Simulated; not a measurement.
# GaGeTe: one candidate of a structure search, part 2 of 2

Where does this trial cell of GaGeTe go when cell and atoms are let free?

DFT PBE, scalar-relativistic, plane waves, PAW. Earlier steps stand in the parts before.

## (4) Full relaxation

The end of the coarse run is made exact in the group found at a tolerance of 0.06 Å and reduced to its primitive cell.

input.yaml

```yaml
crystal:
  lattice:
    - [3.7498053433, 0.0, 0.0]
    - [0.0, 3.7498053433, 0.0]
    - [0.0, 0.0, 5.6960978942]
  atoms:
    - { symbol: Ga, position: [0.0, 0.0, 0.0] }
    - { symbol: Ge, position: [0.5, 0.5, 0.0] }
    - { symbol: Te, position: [0.5, 0.5, 0.5] }
basis:
  ecutwfc: 420
kpoints:
  mp_grid: { grid: [12, 12, 8] }
hamiltonian:
  xc: pbe
scf:
  occupations: { method: gaussian, width: 0.1 }
output:
  forces: true
  stress: true
  eigenvalues: true
  write_density: true
  write_potential: true
  elf: true
  volumetric_format: npy
relax:
  adjacent_minimum: "off"
  f_tol: 0.01
  max_steps: 80
  cell: { stress_tol: 0.05 }
```

Run with:

```bash
dft run input.yaml --threads 1 --pin off --max-ram 2560MiB --backend cpu --events-out ev --progress --plain --runs-dir out
```

The log of the run, cut to the lines that bear on the results:

```text
Warning: RAYON_NUM_THREADS=1 ignored (pool sized by the plan → 1); use --threads N
[...]
Pseudopotentials: kind: paw
Pseudopotential: Ga, paw, valence charge 13, recommended cutoff 420 eV (normal), Ga.paw
Pseudopotential: Ge, paw, valence charge 14, recommended cutoff 420 eV (normal), Ge.paw
Pseudopotential: Te, paw, valence charge 16, recommended cutoff 420 eV (normal), Te.paw
Functional definition: PBE
[...]
Crystal: 3 atoms, lattice volume = 80.093 Å³
Basis set: ecut = 420 eV, 1563 PW (Γ), exchange–correlation on 54×54×80 points (8 copies of the dense FFT grid, shifted against one another)
Bands: 26, of which v1, the nominal top of the filled ones, is band 22 counted from 1 (21 counted from 0)
Symmetry: 16 space group operations
Space group: P4/mmm (ITA 123), of the structure as read, at distance tolerance 4.3e-5 Å
k-points: 140 of 1152
[...]
  atom   2  Ge     0.00000000     0.00000000     0.00000000
  atom   3  Te     0.00000000     0.00000000     0.00000000
[...]
--- Stress (GPa, compression-positive) ---
       -0.007969       0.000000       0.000000
        0.000000      -0.007969       0.000000
        0.000000       0.000000      -0.000470
  P = ⅓ Tr σ = -0.0055 GPa (-0.055 kbar)
--- Band table (eV; the first three rows and the last of 140) ---
[... band rows left out ...]
[...]
--- Relaxed structure (4 steps of the walk, 4 accepted, 1 SCFs on fresh bases) ---
  F+E_penalty+E_count = -15057.36845743 eV   max|allowed force component| = 5.259e-31 eV/Å   (the final SCF, on the basis selected at the relaxed cell)
  cell:  # Å, volume = 80.0488 Å³
    - [3.762763678223343, 4.1884910069878107e-35, 0.0]
    - [4.1884910069878107e-35, 3.762763678223343, 0.0]
    - [0.0, 0.0, 5.653805758860318]
  atoms:
    - { symbol: Ga, position: [7.222612206080779e-36, -8.025124673423088e-37, 0.0] }
    - { symbol: Ge, position: [0.49999999999999994, 0.49999999999999994, 0.0] }
    - { symbol: Te, position: [0.49999999999999994, 0.49999999999999994, 0.49999999999999994] }
```

Wall time 84 s (1 thread of Intel Xeon Platinum 8259CL at 2.50GHz (Skylake/Cascade Lake), shared host); peak memory 0.62 GiB.

The steps of the relaxation:

```
step  energy from step 1 (eV/cell)  largest force component (eV/Å)  pressure (GPa)  volume (Å³)
   1                        0.0000                          0.0000           -0.10        80.09
   2                       -0.0009                          0.0000           -0.01        79.97
   3                       -0.0012                          0.0000           -0.08        80.21
   4                       -0.0013                          0.0000           -0.01        80.05
   5                       -0.0013                          0.0000           -0.01        80.05
```

Step 1 is the start. Step 5 repeats the geometry before it on a plane-wave basis chosen anew for that cell, so its energy need not be comparable with the rows above.

|  | before | after | change |
| --- | --- | --- | --- |
| a (Å) | 3.750 | 3.763 | +0.3 % |
| b (Å) | 3.750 | 3.763 | +0.3 % |
| c (Å) | 5.696 | 5.654 | -0.7 % |
| volume (Å³/atom) | 26.70 | 26.68 | -0.1 % |
| shortest distance (Å) | 2.652 | 2.661 | +0.3 % |
| space group (0.01 Å) | P4/mmm | P4/mmm | same |

Forces and stress were held to the start's 16 operations: a distortion of lower symmetry was not tested.

Density in a lattice plane of the grid's cell (edges 3.76 and 5.65 Å, at 0.500 of the third edge), which holds Ge and Te.

Ten even steps from '0' (0.04 e/Å³) to '9' (44.94 e/Å³):
```
0000000242000000
0000000000000000
0000000000000000
0000000000000000
0000000000000000
0000000000000000
0000000000000000
0000000010000000
0000001222100000
0000001232100000
0000001222100000
0000000010000000
0000000000000000
0000000000000000
0000000000000000
0000000000000000
0000000000000000
0000000000000000
0000000242000000
0000001595100000
```
Columns run along the first of these edges and rows up along the second, over one cell in 16 and 20 even steps from the bottom left corner. Atoms in the plane (fractional): Ge at (0.50, 0.00), Te at (0.50, 0.50).

ELF in the same plane.

Ten even steps from ' ' (0.01) to '@' (0.62):
```
::--++##****--      --****##++--
..::==******++==--==++******==::
....::==********++********==::..
    ..::==++**********++==::..  
    ..--==**##%%%%%%##**==--..  
  ..--++##%%%%%%%%%%%%%%##++--..
..::++%%@@%%%%######%%%%@@%%++::
::==##@@@@##**==--==**##@@@@##==
--++@@@@%%**::      ::**%%@@@@++
--++@@@@%%**..      ..**%%@@@@++
--++@@@@%%**::      ::**%%@@@@++
::==##@@@@##**==--==**##@@@@##==
..::++%%@@%%%%######%%%%@@%%++::
  ..--++##%%%%%%%%%%%%%%##++--..
    ..--==**##%%%%%%##**==--..  
    ..::==++**********++==::..  
....::==********++********==::..
..::==******++==--==++******==::
::--++##****--      --****##++--
::--++####++..      ..++####++--
```
Columns run along the first of these edges and rows up along the second, over one cell in 16 and 20 even steps from the bottom left corner. Atoms in the plane (fractional): Ge at (0.50, 0.00), Te at (0.50, 0.50).

Both are smooth fields of the valence electrons: close to the nuclei they are not physical.

Outside the cores ELF peaks at 0.68 beside Te, off the lines to its neighbours, 1.3 Å from Te; 0.61 on the Ge–Ga line, 1.3 Å from Ge; 0.56 on the Te–Ge line, 1.3 Å from Te.

## (5) Variant: ecutrho_ratio 6, occupations.method fermi_dirac, occupations.width 0.15, dr2_threshold 1.0e-09

input.yaml

```yaml
crystal:
  lattice:
    - [3.7627636782, 0.0, 0.0]
    - [0.0, 3.7627636782, 0.0]
    - [0.0, 0.0, 5.6538057589]
  atoms:
    - { symbol: Ga, position: [0.0, 0.0, 0.0] }
    - { symbol: Ge, position: [0.5, 0.5, 0.0] }
    - { symbol: Te, position: [0.5, 0.5, 0.5] }
basis:
  ecutwfc: 420
  ecutrho_ratio: 6
kpoints:
  mp_grid: { grid: [12, 12, 8] }
hamiltonian:
  xc: pbe
scf:
  occupations: { method: fermi_dirac, width: 0.15 }
  convergence: { dr2_threshold: 1.0e-09 }
output:
  forces: true
  eigenvalues: true
  stress: true
```

Run with:

```bash
dft run input.yaml --threads 1 --pin off --max-ram 2560MiB --backend cpu --events-out ev --progress --plain --runs-dir out
```

The log of the run, cut to the lines that bear on the results:

```text
Warning: output.stress: scf.convergence.dr2_threshold = 1e-9 eV is looser than the 3e-10 eV advised for a printed stress (1e-10 eV for each atom of the cell: 3). What an SCF threshold leaves in a stress goes as its square root, and in the free energy as the threshold itself, and one [...]
Warning: RAYON_NUM_THREADS=1 ignored (pool sized by the plan → 1); use --threads N
band count auto-derived: 27 (N_el = 43.0; filled up to band 22; 26 by the electrons, moments and atoms)
[...]
[... 5 set-up lines as earlier in the session ...]
[...]
Crystal: 3 atoms, lattice volume = 80.049 Å³
Basis set: ecut = 420 eV, 1547 PW (Γ), exchange–correlation on 64×64×96 points (8 copies of the dense FFT grid, shifted against one another)
Bands: 27, of which v1, the nominal top of the filled ones, is band 22 counted from 1 (21 counted from 0)
[... 2 set-up lines as earlier in the session ...]
k-points: 140 of 1152
[...]
SCF iter   1: F=—  HF=-15057.423470 eV  |F-HF|=—  |Δ(HF+E_count)|=         —  Δρ=2.02e-3  dr2=7.63e-3  ethr=1.77e-3  ⟨swp⟩=5.8  Hψ=15995  notcnv=0
[...]
SCF iter   8: F=-15057.421403 eV  HF=-15057.421403 eV  |F-HF|=1.82e-12  |Δ(HF+E_count)|=   1.64e-9  Δρ=2.27e-7  dr2=4.47e-11  ethr=2.33e-12  ⟨swp⟩=5.3  Hψ=14274  notcnv=0
[...]
SCF converged after 8 iterations
Free energy (F): -15057.421403 eV
[...]
E sigma→0 (E₀):  -15057.363829 eV
Entropy (-TS):   -0.115148 eV (-38.383 meV/atom)
Fermi energy:    7.951365 eV
[...]
--- Forces (eV/Å), atoms counted from 1 ---
  atom   1  Ga    -0.00000000     0.00000000     0.00000000
  atom   2  Ge     0.00000000     0.00000000     0.00000000
  atom   3  Te     0.00000000     0.00000000     0.00000000
[...]
--- Stress (GPa, compression-positive) ---
        0.026129       0.000000       0.000000
        0.000000       0.026129       0.000000
        0.000000       0.000000       0.158285
  P = ⅓ Tr σ = 0.0702 GPa (0.702 kbar)
--- Band table (eV; the first three rows and the last of 140) ---
[... band rows left out ...]
[...]
```

Wall time 16 s (1 thread of Intel Xeon Platinum 8259CL at 2.50GHz (Skylake/Cascade Lake), shared host); peak memory 0.61 GiB.

```csv
run,ending,energy change,pressure (GPa),gap (eV),force (eV/Å),cycles,time
step 4,converged,0,0.0,0.00,0.00,-,84 s
variant,converged,+0.3 meV/atom (σ→0),0.1,0.00,0.00,8,16 s
```

Changing the numerical grids, smearing and convergence setting hardly moves the energy: +0.3 meV/atom.

## (6) Summary of results

What follows sums up all 2 parts. Changes of volume or cell count from the first structure of part 1.

```
                              quantity                                                                      value
symmetry at the end (tolerance 0.05 Å)                                               space group P4/mmm (No. 123)
                     conventional cell  a = 3.763 Å, b = 3.763 Å, c = 5.654 Å, α = 90.00°, β = 90.00°, γ = 90.00°
                                volume                                                              26.68 Å³/atom
              energy over the elements                                                              +0.20 eV/atom
                       gap on the mesh                                                               none (metal)
```

The symmetry goes from space group Cmmm (No. 65) to space group P4/mmm (No. 123), and the volume per atom grows by 13.5 % from the first guess. With a positive formation energy it can't be a ground state. No finished test with a distortion of lower symmetry is shown, so the end may be a saddle point. The runs treat Te without spin-orbit coupling.
